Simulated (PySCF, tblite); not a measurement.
# C₄H₅N₃OS: geometry, infrared bands and NMR shifts

What infrared bands and NMR shifts should C₄H₅N₃OS (`CSc1[nH]nnc1C=O`) show?

Computed with tblite 0.8.0 and PySCF 2.14.0, with density-fitted response routines of our own, on a single molecule in the gas phase. Atoms count from 0, in the outputs and in this text.

**1. The molecule as given**

14 atoms, charge 0, multiplicity 1; geometry from: force field or distance geometry start.

Bonds of the start (Å): C0–S1 1.83, S1–C2 1.72, C2–N3 1.38, N3–N4 1.35, N4–N5 1.32, N5–C6 1.38, C6–C7 1.44, C7–O8 1.23, C6–C2 1.37, C0–H9 1.10, C0–H10 1.09, C0–H11 1.08, N3–H12 1.00, C7–H13 1.10.

**2. Optimising the geometry with GFN2-xTB**

Job settings and geometry (Å):

```
{"job": {"kind": "relax", "xc": "GFN2-xTB", "basis": "xTB"}, "charge": 0, "multiplicity": 1}
C      2.130100    -0.483600    -0.601400
S      0.768600     0.129700    -1.652400
C     -0.400100     0.546400    -0.459400
N     -0.851700     1.845900    -0.415100
N     -1.761700     2.004000     0.573000
N     -1.955200     0.822500     1.132800
C     -1.134900    -0.094400     0.509000
C     -1.141900    -1.482600     0.907500
O     -0.440100    -2.370000     0.415400
H      2.384600     0.264600     0.157100
H      1.848100    -1.415700    -0.105000
H      2.994600    -0.672000    -1.224300
H     -0.584900     2.631200    -0.967400
H     -1.856400    -1.726400     1.708200
```

Launch:

```sh
$ OMP_NUM_THREADS=1 python probes_run.py task.json out
```

This one command runs all jobs of the session in turn.

What it wrote:

```text
step      E/eV     max force
  0    -738.17503    2.690
  1    -738.30636    2.460
  2    -738.35452    0.847
  3    -738.36356    0.401
  4    -738.36907    0.183
  5    -738.37476    0.162
  6    -738.37672    0.139
  7    -738.37881    0.119
  8    -738.38169    0.202
  9    -738.38547    0.239
 10    -738.38990    0.198
 11    -738.39519    0.190
 12    -738.40149    0.204
 13    -738.40858    0.212
 14    -738.41572    0.234
 15    -738.42286    0.209
 16    -738.43039    0.249
 17    -738.43743    0.208
 18    -738.44303    0.168
 19    -738.44712    0.141
 20    -738.45015    0.125
 21    -738.45242    0.124
 22    -738.45411    0.085
 23    -738.45552    0.093
 24    -738.45699    0.105
 25    -738.45879    0.137
 26    -738.46107    0.182
 27    -738.46389    0.184
 28    -738.46699    0.212
 29    -738.47016    0.162
 30    -738.47285    0.165
 31    -738.47532    0.145
 32    -738.47801    0.147
 33    -738.48130    0.160
 34    -738.48426    0.127
 35    -738.48642    0.132
 36    -738.48765    0.107
 37    -738.48866    0.086
 38    -738.48948    0.057
 39    -738.48999    0.064
 40    -738.49034    0.053
 41    -738.49074    0.064
 42    -738.49113    0.055
 43    -738.49147    0.044
 44    -738.49175    0.045
 45    -738.49204    0.055
 46    -738.49237    0.047
 47    -738.49262    0.036
 48    -738.49276    0.023
 49    -738.49283    0.026
 50    -738.49291    0.030
 51    -738.49299    0.025
 52    -738.49306    0.020
 53    -738.49310    0.022
 54    -738.49314    0.020
 55    -738.49319    0.020
 56    -738.49327    0.024
 57    -738.49336    0.031
 58    -738.49346    0.030
 59    -738.49354    0.025
 60    -738.49361    0.020
 61    -738.49366    0.022
 62    -738.49371    0.020
 63    -738.49375    0.016
 64    -738.49377    0.009
```

The steps of the relaxation: (not every step is listed)

```tsv
step	energy from step 0 (eV)	largest force (eV/Å)
0	0.0000	2.6902
1	-0.1313	2.4605
2	-0.1795	0.8473
3	-0.1885	0.4014
4	-0.1940	0.1828
5	-0.1997	0.1622
6	-0.2017	0.1388
7	-0.2038	0.1191
8	-0.2067	0.2019
13	-0.2336	0.2121
18	-0.2680	0.1675
23	-0.2805	0.0930
28	-0.2920	0.2120
33	-0.3063	0.1604
38	-0.3144	0.0574
43	-0.3164	0.0435
48	-0.3177	0.0234
53	-0.3181	0.0215
58	-0.3184	0.0301
59	-0.3185	0.0252
60	-0.3186	0.0197
61	-0.3186	0.0222
62	-0.3187	0.0204
63	-0.3187	0.0163
64	-0.3187	0.0095
```

Distances of close pairs at the start and the end, largest changes first:

```tsv
bond	before (Å)	after (Å)	change (Å)
N4–N5	1.322	1.261	-0.061
C2–C6	1.374	1.408	+0.034
C7–O8	1.234	1.210	-0.024
C2–N3	1.376	1.356	-0.020
N5–C6	1.379	1.361	-0.018
N3–N4	1.353	1.337	-0.015
C0–S1	1.826	1.813	-0.013
N3–H12	0.996	1.009	+0.012
```

The final coordinates are the input of the step that follows.

**3. Harmonic vibrations with GFN2-xTB**

Job settings and geometry (Å):

```
{"job": {"kind": "ir", "xc": "GFN2-xTB", "basis": "xTB"}, "charge": 0, "multiplicity": 1}
C      2.089150    -0.647383    -0.594317
S      1.079890     0.609560    -1.423394
C     -0.312912     0.752664    -0.408864
N     -1.011737     1.914927    -0.429743
N     -2.056217     1.857586     0.403694
N     -2.059506     0.727899     0.963942
C     -1.024637    -0.034647     0.516774
C     -0.921724    -1.400846     0.972717
O     -0.148984    -2.245654     0.581084
H      2.544775    -0.205818     0.287279
H      1.470230    -1.500813    -0.327263
H      2.853673    -0.933955    -1.309434
H     -0.818355     2.729741    -0.992019
H     -1.684323    -1.623735     1.737379
```

What it wrote:

```text
mode    cm-1     km/mol
  1      60.8      3.00
  2      99.8      0.78
  3     164.2      3.61
  4     187.3      3.80
  5     230.8      7.34
  6     247.2     28.79
  7     282.0      4.24
  8     339.0      5.91
  9     439.7      3.01
 10     560.8      0.65
 11     623.7     22.51
 12     667.4     45.89
 13     692.1      8.07
 14     733.1      7.07
 15     753.9     71.86
 16     917.1      0.48
 17     957.1     18.64
 18     958.7     10.02
 19     967.3      8.86
 20    1041.2     20.35
 21    1125.8     26.20
 22    1192.8      7.99
 23    1235.0      2.06
 24    1315.8      3.02
 25    1335.3     16.03
 26    1377.9     63.38
 27    1419.7     65.92
 28    1425.2     23.07
 29    1432.9      1.47
 30    1450.6    183.17
 31    1724.5    338.18
 32    2831.1     75.23
 33    3012.1     31.55
 34    3037.8      3.57
 35    3061.0      1.13
 36    3443.6     37.26
```

The strongest bands and the atoms that carry them (share of the mass-weighted mode):

```tsv
cm⁻¹	km/mol	atoms
667	45.9	H12 63 %, C6 18 %, C2 14 %
754	71.9	C7 51 %, N3 14 %
1378	63.4	H13 27 %, C2 20 %, N5 16 %, N3 12 %
1420	65.9	H10 32 %, N4 14 %, N5 14 %, H9 13 %
1451	183.2	C6 59 %, C2 22 %
1724	338.2	C7 61 %, O8 37 %
2831	75.2	H13 94 %
3444	37.3	H12 93 %
```

**4. Nuclear shieldings: PBE0/pcSseg-1**

The job, as its differences from that of step 3:

```diff
@@ -1,2 +1,2 @@
-{"job": {"kind": "ir", "xc": "GFN2-xTB", "basis": "xTB"}, "charge": 0, "multiplicity": 1}
+{"job": {"kind": "nmr", "xc": "PBE0", "basis": "pcSseg-1"}, "charge": 0, "multiplicity": 1}
 C      2.089150    -0.647383    -0.594317
```

Level: GIAO PBE0/pcSseg-1 NMR shielding, non-relativistic, gas phase.

What it wrote:

```text
coarse grid: 13344 points
cycle   1  E = -792.2043847831  dE =  1.894e+00  |g| = 8.285e-01  |ddm| = 3.839e+00
cycle   2  E = -791.6952570719  dE =  5.091e-01  |g| = 1.745e+00  |ddm| = 3.370e+00
cycle   3  E = -792.3491203698  dE = -6.539e-01  |g| = 1.076e-01  |ddm| = 2.669e+00
cycle   4  E = -792.3491763434  dE = -5.597e-05  |g| = 1.075e-01  |ddm| = 1.929e-01
cycle   5  E = -792.3516229015  dE = -2.447e-03  |g| = 2.769e-02  |ddm| = 1.088e-01
cycle   6  E = -792.3517694705  dE = -1.466e-04  |g| = 8.615e-03  |ddm| = 2.345e-02
cycle   7  E = -792.3517864595  dE = -1.699e-05  |g| = 1.949e-03  |ddm| = 8.929e-03
cycle   8  E = -792.3517871308  dE = -6.713e-07  |g| = 7.846e-04  |ddm| = 2.437e-03
final grid: 127624 points
cycle   9  E = -792.4125262023  dE = -1.372e-05  |g| = 1.308e-02  |ddm| = 3.600e-02
cycle  10  E = -792.4124459667  dE =  8.024e-05  |g| = 2.410e-02  |ddm| = 3.423e-02
cycle  11  E = -792.4125599635  dE = -1.140e-04  |g| = 2.859e-03  |ddm| = 2.465e-02
cycle  12  E = -792.4125616178  dE = -1.654e-06  |g| = 2.995e-04  |ddm| = 2.823e-03
cycle  13  E = -792.4125616313  dE = -1.353e-08  |g| = 2.079e-04  |ddm| = 4.557e-04
cycle  14  E = -792.4125616402  dE = -8.829e-09  |g| = 5.986e-05  |ddm| = 2.121e-04
cycle  15  E = -792.4125616410  dE = -7.954e-10  |g| = 1.622e-05  |ddm| = 7.107e-05
converged SCF energy = -792.4125616410

GIAO shielding tensors (ppm)
atom      isotropic    diamagn.    paramagn.     s11        s22        s33       span
  0 C      165.738     252.401     -86.662    149.489    160.152    187.573     38.084
  1 S      521.419    1056.501    -535.082    340.843    490.550    732.865    392.022
  2 C       35.110     255.997    -220.887    -19.052     -3.711    128.093    147.145
  3 N       14.002     329.401    -315.399   -133.410     78.635     96.780    230.191
  4 N     -127.196     311.049    -438.245   -398.236   -113.000    129.647    527.884
  5 N     -137.032     326.193    -463.226   -411.183   -177.471    177.557    588.739
  6 C       39.257     256.798    -217.541    -12.033     25.210    104.594    116.627
  7 C       -5.295     242.333    -247.628    -90.141    -20.864     95.120    185.261
  8 O     -310.497     402.601    -713.097   -948.537   -361.105    378.153   1326.690
  9 H       29.276      30.483      -1.207     23.984     27.113     36.730     12.746
 10 H       26.074      29.972      -3.898     18.326     24.837     35.059     16.733
 11 H       29.464      28.803       0.661     24.567     26.451     37.375     12.808
 12 H       20.986      33.631     -12.645     16.911     20.533     25.515      8.604
 13 H       21.254      25.862      -4.608     18.427     22.093     23.243      4.816
```

Run time: 23 s. Hardware: 1 thread of Arm Neoverse V2, shared host; peak memory 0.76 GiB.

The references, computed at this level on geometries of the same kind, shield at (ppm): 1H TMS 31.72, 13C TMS 186.9, 15N NH3 267.7, 17O H2O 336.1, 33S CS2 504. Their shielding less the atom's gives the shift. The references are single molecules in the gas phase, so shifts against H2O, NH3, PH3, H3PO4 or CFCl3 are not on the usual liquid scales and can be off by tens of ppm. Atoms listed in one row are averaged.

```tsv
atoms	environment	σ (ppm)	δ (ppm)	δ scaled to CDCl3
C7	aldehyde carbonyl carbon	-5.3	192.2	185.7
C2	aromatic carbon bearing sulfur	35.1	151.8	141.8
C6	substituted aromatic carbon next to a ring nitrogen	39.3	147.7	142.2
C0	methyl carbon bonded to S	165.7	21.2	14.4
H12	hydrogen on a pyrrole-type ring nitrogen	20.99	10.73	–
H13	hydrogen on an aldehyde carbonyl carbon	21.25	10.46	9.97
H9, H10, H11	hydrogen on a methyl carbon bonded to S	28.27	3.45	3.35
S1	sulfide sulfur	521	-18	–
N5	pyridine-type nitrogen of an azole	-137.0	404.8	–
N4	pyridine-type nitrogen of an azole	-127.2	394.9	–
N3	pyrrole-type ring nitrogen	14.0	253.7	–
O8	aldehyde oxygen	-310.5	646.6	–
```

The scaled column applies a straight-line fit of computed shieldings to shifts measured in CDCl3, with any fitted terms for Cl, Br or S neighbours (root-mean-square error 0.16 ppm for H, 1.9 ppm for C).

Charges from the same density, by scheme (e):

```tsv
atoms	Mulliken	IAO	Hirshfeld	ESP fit
C0	-0.39	-0.51	-0.12	-0.29
S1	0.11	0.20	0.05	-0.11
C2	0.10	-0.06	0.03	-0.18
N3	-0.27	-0.13	-0.02	0.15
N4	-0.01	-0.09	-0.07	-0.24
N5	-0.26	-0.16	-0.12	-0.36
C6	-0.08	-0.06	-0.02	0.49
C7	0.36	0.24	0.12	0.19
O8	-0.39	-0.41	-0.21	-0.39
```

Mayer bond orders: C0–S1 0.99, S1–C2 1.12, C2–N3 1.13, N3–N4 1.13, N4–N5 1.56, N5–C6 1.26, C6–C7 1.06, C7–O8 1.91, C6–C2 1.23.

Ring of atoms C2, N3, N4, N5, C6: NICS(0) -11.6, NICS(1) -11.9, NICS(1)zz -28.3 ppm (means of both faces).

**5. Results**

```
                                                              quantity                          value
                             strongest single infrared mode (GFN2-xTB)          1724 cm⁻¹, 338 km/mol
                                          zero-point energy (GFN2-xTB)                  59.1 kcal/mol
                                13C shifts against TMS (PBE0/pcSseg-1)  192.2, 151.8, 147.7, 21.2 ppm
1H shifts against TMS (PBE0/pcSseg-1, means over atoms taken as alike)         10.73, 10.46, 3.45 ppm
                                33S shifts against CS2 (PBE0/pcSseg-1)                        -18 ppm
                                15N shifts against NH3 (PBE0/pcSseg-1)        404.8, 394.9, 253.7 ppm
                                17O shifts against H2O (PBE0/pcSseg-1)                      646.6 ppm
```

In words: Over 64 steps the energy fell by 0.319 eV; of the close pairs, N4–N5 changed most, 1.322 to 1.261 Å. No mode is imaginary among the 36: a minimum at this level. The strongest single mode, at 1724 cm⁻¹, moves mainly C7 and O8. Unscaled tight-binding wavenumbers are off by several per cent, some by more. Its intensities can rank the bands wrongly. C7 (aldehyde carbonyl carbon) lies farthest downfield among carbon, at 192.2 ppm; the double bond to the heteroatom, with no lone-pair donor beside it, deshields it most. At PBE0/pcSseg-1: The largest span, 1327 ppm, is at O8, where the paramagnetic term is -713 ppm. NICS(1)zz of -28 ppm above the planar ring from C2 marks a diatropic (aromatic) ring current.
